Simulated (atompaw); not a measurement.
# A PAW (atompaw) potential for La, from input to tests

Do these settings give a usable potential? It is generated, then checked for scattering, ghosts and hardness.

Method: atompaw 4.2.0.5, PBE, scalar-relativistic.

**1. Starting point**

Typed settings, in words:

| Property | Result |
| --- | --- |
| element | lanthanum (La, Z = 57) |
| type | PAW |
| frozen core | [Kr] 4d10 5s2 |
| valence charge | 9 |
| reference configuration | 4f0 5p6 5d1 6s1.5 6p0 (charge +0.5) |
| partial waves | 6s (bound): rc 3.00 bohr; 6s channel at 0.2 Ry: rc 3.00 bohr; 5p (bound): rc 2.80 bohr; 6p (bound, empty): rc 3.00 bohr; 5d (bound): rc 3.00 bohr; 5d channel at 0.95 Ry: rc 3.00 bohr; 4f (bound, empty): rc 1.40 bohr; 4f channel at 2.35 Ry: rc 1.40 bohr |
| local potential | bessel scheme, radius 2.35 bohr |
| core correction | smooth core density matched at 2.50 bohr |
| augmentation charge | sinc compensation charge, radius 2.95 bohr; PAW radius 3.00 bohr; waves and projectors: custom rrkj vanderbiltortho |

The nodes and maxima of the atom's own shells, from an earlier all-electron run, set the scale for the radii.

All-electron outer shells of the reference configuration (PBE, scalar-relativistic, ld1.x):

```csv
shell,level (eV),outermost node (bohr),outermost maximum (bohr)
4d,-106.64,0.32,0.68
5s,-41.70,0.77,1.41
5p,-25.17,0.83,1.58
4f,-7.12,–,0.75
6s,-5.94,1.86,3.69
5d,-5.69,0.95,2.19
6p,-3.30,2.19,4.69
```

**2. The generation run**

Contents of La.input:

```
La 57
GGA-PBE scalarrelativistic loggrid 2001 logderivrange -4 5 226
6 6 5 4 0 0
6 0 1.5
6 1 0
5 2 1
4 3 0
0 0 0
c
c
c
c
c
v
c
c
c
v
v
c
c
v
v
3
3.00 2.95 2.35 2.50
y
0.2
n
n
y
0.95
n
y
2.35
n
custom rrkj vanderbiltortho sinc
bessel
3.00
3.00
2.80
3.00
3.00
3.00
1.40
1.40
PWSCFOUT
UPFDX 0.0125d0 UPFXMIN -7.d0 UPFZMESH 57.d0
END
```

Command:

```console
$ atompaw < La.input > La.log
```

The output, the file La (summary file):

```text
 Completed calculations for La (AE)

 Exchange-correlation type: GGA, Perdew-Burke-Ernzerhof

 Radial integration grid is logarithmic 
 r0 =   1.1779470E-04 h =   6.7142977E-03   n =      2001 rmax =   8.0000000E+01

 Scalar relativistic calculation

 AEatom converged in  30 iterations
   nz     =  57.00
   delta  =       7.803105608543E-15

 All Electron Orbital energies:         
  n  l      occupancy      energy
  1  0      2.0000000E+00 -2.8484684E+03
  2  0      2.0000000E+00 -4.5361872E+02
  3  0      2.0000000E+00 -9.7185210E+01
  4  0      2.0000000E+00 -1.9789406E+01
  5  0      2.0000000E+00 -3.0649648E+00
  6  0      1.5000000E+00 -4.3695097E-01
  2  1      6.0000000E+00 -4.0656523E+02
  3  1      6.0000000E+00 -8.2162048E+01
  4  1      6.0000000E+00 -1.4904592E+01
  5  1      6.0000000E+00 -1.8501532E+00
  6  1      0.0000000E+00 -2.4276296E-01
  3  2      1.0000000E+01 -6.0584879E+01
  4  2      1.0000000E+01 -7.8375815E+00
  5  2      1.0000000E+00 -4.1844876E-01
  4  3      0.0000000E+00 -5.2340919E-01

 Total energy
   Total                    :   -16986.39441770393023

 ---
 Completed calculations for La (SC)

 Exchange-correlation type: GGA, Perdew-Burke-Ernzerhof

 Radial integration grid is logarithmic 
 r0 =   1.1779470E-04 h =   6.7142977E-03   n =      2001 rmax =   8.0000000E+01

 Scalar relativistic calculation

 SCatom converged in   4 iterations
   nz     =  57.00
   delta  =       9.836018213355E-15

 Valence Electron Orbital energies:         
  n  l      occupancy      energy
   6  0      1.5000000E+00 -4.3695097E-01
   5  1      6.0000000E+00 -1.8501532E+00
   6  1      0.0000000E+00 -2.4276297E-01
   5  2      1.0000000E+00 -4.1844876E-01
   4  3      0.0000000E+00 -5.2340919E-01

 Total energy
   Total                    :   -16986.39441769954647
   Valence                  :     -436.69519287845731

 PAW parameters: 
       lmax =            3
         rc =    3.0002549468383508     
        irc =         1512
   rc_shape =    2.9602334727014710     
    rc_vloc =    2.3560154287795405     
    rc_core =    2.5027832826301206     
   Vloc: truncated form - Vps(r)=A.sin(qr)/r for r<rc
   Projector type: RRKJ pseudization + Vanderbilt ortho.
   Sinc^2 compensation charge shape zeroed at   2.9602E+00

 Number of basis functions     8
 No.   n  nodes  l      Energy         Cp coeff         Occ
  1    6    5    0   -0.4369510E+00  0.1503140E+01  0.1500000E+01
  2  999    6    0    0.2000000E+00  0.1619272E+01  0.0000000E+00
  3    5    3    1   -0.1850153E+01 -0.1235531E+01  0.6000000E+01
  4    6    4    1   -0.2427630E+00 -0.4845124E+01  0.0000000E+00
  5    5    2    2   -0.4184488E+00 -0.1062978E+02  0.1000000E+01
  6  999    3    2    0.9500000E+00 -0.3667600E+00  0.0000000E+00
  7    4    0    3   -0.5234092E+00 -0.3998150E+00  0.0000000E+00
  8  999    1    3    0.2350000E+01 -0.7815356E-01  0.0000000E+00

 Eigenvalues of overlap operator (in the basis of projectors):
    1        1.87391282E-03
    2        7.07676342E-02
    3        1.62689040E-01
    4        1.03651441E+00
    5        3.43062587E+00
    6        6.51910706E+00
    7        1.30795990E+01
    8        1.72874613E+01

 Orbital leakage outside PAW augmentation regions
   orb  is_core?  %out_of_sphere
   1 0    T           0.00
   2 0    T           0.00
   3 0    T          -0.00
   4 0    T           0.00
   5 0    T           1.14
   6 0    F          82.67
   2 1    T           0.00
   3 1    T           0.00
   4 1    T           0.00
   5 1    F           4.49
   6 1    F          93.68
   3 2    T           0.00
   4 2    T           0.00
   5 2    F          38.49
   4 3    F           2.27

 Summary of PAW energies
   Total valence energy     :   -436.69519424736615
   Smooth energy            :     12.51174784750477
   One center               :   -449.20694209487090
   Smooth kinetic           :     14.42468849115173
   Vloc energy              :      1.86111054597790
   Smooth exch-corr         :     -7.89613661010847
   One-center xc            :   -398.14365348632589
```

Run time: 6.7 s. Hardware: 1 thread, shared host.

Partial waves on a coarse radial grid (AE all-electron, PS pseudo):

```tsv
r (bohr)	4f AE	4f PS
0.115	0.0533	0.0008
0.231	0.2782	0.0123
0.346	0.5419	0.0549
0.462	0.7467	0.1478
0.577	0.8668	0.2901
0.692	0.9153	0.4606
0.808	0.9141	0.6227
0.923	0.8828	0.7367
1.038	0.8355	0.7847
1.154	0.7805	0.7721
1.269	0.7239	0.7242
1.385	0.6674	0.6674
1.500	0.6133	0.6133
1.615	0.5619	0.5619
1.731	0.5132	0.5132
1.846	0.4682	0.4682
1.962	0.4264	0.4264
2.077	0.3882	0.3882
2.192	0.3534	0.3534
2.308	0.3214	0.3214
2.423	0.2927	0.2927
2.538	0.2666	0.2666
2.654	0.2428	0.2428
2.769	0.2214	0.2214
2.885	0.2020	0.2020
3.000	0.1845	0.1845
```

**3. Scattering by logarithmic derivatives**

Taken from the files of the generation run. The phase is arctan(r·u′/u) with u = r·R, unwrapped, with energies in Ry. A pole is an energy at which the radial function vanishes at the test radius. The pseudo phase is shifted by a multiple of π to meet the all-electron one at the reference energy. Levels narrower than the energy grid can be missing from the poles. The last column is the largest difference on the grid between −1 and +1 Ry.

```tsv
channel	radius (bohr)	reference (Ry)	poles AE	poles PS	window around the reference with phases within 0.05 rad (Ry)	largest difference near zero (rad)
s	3.00	-0.44	-2.96, 2.73	-1.46, 3.18	-1.3 to 3.8	0.003
p	3.00	-0.24	-1.61, 3.95	-1.61, 2.12	below 0.5	0.238
d	3.00	-0.42	0.43	0.43, 4.77	below 2.3	0.001
f	3.00	-0.52	-0.46, 3.05	-0.46, 3.05	the whole range	0.004
```

Phases (rad) along the scan:

```tsv
E (Ry)	p AE	p PS	s AE	s PS
-4.00	1.369	1.364	1.344	1.383
-3.52	1.345	1.339	1.268	1.369
-3.04	1.304	1.298	-1.433	1.350
-2.56	1.210	1.203	-1.736	1.324
-2.08	0.403	0.385	-1.800	1.284
-1.60	-1.575	-1.576	-1.860	1.143
-1.12	-1.728	-1.729	-1.949	-1.938
-0.64	-1.815	-1.815	-2.122	-2.121
-0.16	-1.918	-1.918	-2.595	-2.594
0.32	-2.107	-2.120	-3.717	-3.717
0.80	-2.631	-2.868	-4.308	-4.304
1.28	-3.777	-4.224	-4.510	-4.503
1.76	-4.315	-4.592	-4.608	-4.595
2.24	-4.502	-4.745	-4.668	-4.650
2.72	-4.595	-4.861	-4.711	-4.686
3.20	-4.652	-5.001	-4.748	-4.714
3.68	-4.693	-5.257	-4.782	-4.736
4.16	-4.726	-5.932	-4.819	-4.757
4.64	-4.757	-6.941	-4.866	-4.779
```

**4. Cutoff and ghost test in a Bessel basis**

This step uses the generator's waves and projectors in a separate script. Basis: spherical Bessel functions vanishing at 20 bohr, q² up to the cutoff; potential fixed at the reference.

All-electron valence levels (Ry): 6s -0.4370, 5p -1.8502, 6p -0.2428, 5d -0.4184, 4f -0.5234. The lowest levels of each channel (Ry) by cutoff; the last column sums, over occupied levels, occupation times the distance from the level at 400 Ry. A positive value at high cutoff is not a bound level.

```tsv
cutoff (Ry)	s #1	s #2	p #1	p #2	d #1	f #1	Σ f·Δε (mRy)
8	-0.4444	-0.0931	-1.8457	-0.2202	-0.4141	0.0058	42.3
10	-1.1142	-0.4346	-1.8494	-0.2289	-0.4177	0.0056	9.0
12	-1.4613	-0.4367	-1.8498	-0.2380	-0.4183	0.0054	2.7
18	-1.4822	-0.4369	-1.8501	-0.2425	-0.4184	0.0041	0.4
21	-1.4829	-0.4369	-1.8501	-0.2426	-0.4184	0.0023	0.2
25	-1.4846	-0.4369	-1.8501	-0.2427	-0.4184	-0.0324	0.2
400	-1.4882	-0.4370	-1.8502	-0.2428	-0.4185	-0.5234	0.0
```

The sum stays within 10 mRy from 10 Ry and within 1 mRy from 18 Ry. The sum leaves out empty levels, which can need more. Ghost test: ghost state, bound below the all-electron valence or empty levels of the same l: s at -20.2 eV.

**5. Summary of results**

```
                                                quantity                                      value
               cutoffs for 10 and 1 mRy, occupied levels                            10 Ry and 18 Ry
                                            bound ghosts                             s at -20.25 eV
largest phase difference near zero energy, channels read                                  0.238 rad
         lowest eigenvalue of the overlap (Bessel basis)                                  0.001 (s)
        share of valence orbitals outside the PAW sphere  6s 83 %, 5p 4 %, 6p 94 %, 5d 38 %, 4f 2 %
                                                UPF file                                    written
```

What this shows: It has a bound ghost (s), a state that the atom doesn't have, and that rules the file out. The overlap operator is nearly singular (0.001). By its cutoff, 10 Ry for the looser tolerance, it is soft on the atom at that tolerance. That counts occupied waves only; other projectors can need more. Of the channels read, p scatters worst near zero energy, by up to 0.24 rad. All of this concerns the isolated atom, not yet a solid.
